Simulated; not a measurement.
# Al2O3: the cost of one run

Computed with an electronic-structure code, driven from Python. Level of theory: DFT r2SCAN, plane waves, PAW.

### 1 The structure

The structure is trigonal, space group R3m (No. 160). The conventional cell has a = 3.002 Å, b = 3.002 Å, c = 17.300 Å, α = 90.00°, β = 90.00°, γ = 120.00°. Around Al (site symmetry 3m) lie 6 O at 1.96 to 1.98 Å. Around Al (site symmetry 3m) lie 5 O at 1.73 to 1.96 Å. O (site symmetry 3m) has 3 Al at 1.73 Å as nearest neighbours. Around O (site symmetry 3m) lie 4 Al at 1.92 to 1.98 Å. Around O (site symmetry 3m) lie 4 Al at 1.96 Å.

The script holds or builds the structure itself.

### 2 The code

Input file push.py:

```python
import warnings

import dft as az
import numpy as np

KGRID = (8, 8, 8)
FILLING = "fixed"
SCF_TOL = 1e-10

warnings.simplefilter("ignore", az.DeckWarning)

structure = (
    az.Lattice.of((1.50084325, 0.86651225, 5.76671378), (-1.50084325, 0.86651225, 5.76671378), (0.0, -1.73302451, 5.76671378))
    .atom("Al", (0.80706128, 0.80706128, 0.80706128))
    .atom("Al", (0.30673961, 0.30673961, 0.30673961))
    .atom("O", (0.97182741, 0.97182741, 0.97182741))
    .atom("O", (0.41787587, 0.41787587, 0.41787587))
    .atom("O", (0.19349481, 0.19349481, 0.19349481))
)

inverse = np.linalg.inv(np.array(structure.lattice.vectors))
home = np.array(structure.sites[3].position)
values = np.linspace(-0.05, 0.05, 5)
energies, pulls = [], []
for shift in values:
    moved = structure.move(3, to=home + shift * inverse[0])
    calc = (
        moved.calculation()
        .functional(az.Functional.R2SCAN)
        .pseudopotentials("paw")
        .basis(19 * az.Ha)
        .kpoints(*KGRID, center="gamma")
        .occupations(FILLING)
        .scf(tolerance=SCF_TOL)
        .forces()
    )
    summary = calc.run().report
    energies.append(summary["free_energy_ev"])
    pulls.append(summary["forces_ev_ang"][3][0])

print("shift (A)   dE (eV)   force along x (eV/A)")
for shift, e, f in zip(values, energies, pulls):
    print(f"{shift:8.3f} {e - energies[2]:10.5f} {f:12.4f}")
print(f"stiffness from energies {2 * np.polyfit(values, energies, 2)[0]:.3f}, from forces {-np.polyfit(values, pulls, 1)[0]:.3f} eV/A^2")
```

### 3 What the engine is handed

The engine receives this input (first run):

```yaml
crystal:
  lattice:
    - [1.50084325, 0.86651225, 5.76671378]
    - [-1.50084325, 0.86651225, 5.76671378]
    - [0.0, -1.73302451, 5.76671378]
  atoms:
    - { symbol: Al, position: [0.80706128, 0.80706128, 0.80706128] }
    - { symbol: Al, position: [0.30673961, 0.30673961, 0.30673961] }
    - { symbol: O, position: [0.97182741, 0.97182741, 0.97182741] }
    - { symbol: O, position: [0.4012185675135478, 0.4345331724864522, 0.41787587] }
    - { symbol: O, position: [0.19349481, 0.19349481, 0.19349481] }
basis:
  ecutwfc: 517.016338673772
kpoints:
  mp_grid:
    grid: [8, 8, 8]
    shift: [0.0, 0.0, 0.0]
hamiltonian:
  xc: r2scan
  pseudopotentials:
    kind: paw
scf:
  convergence:
    dr2_threshold: 1.0e-10
  occupations:
    method: fixed
output:
  forces: true
```

### 4 The run

Command:

```sh
$ python push.py
```

What time and memory should one allow on 1 thread of Arm Neoverse V1, shared host?

About 3.4 min, with a peak of 0.7 GiB.
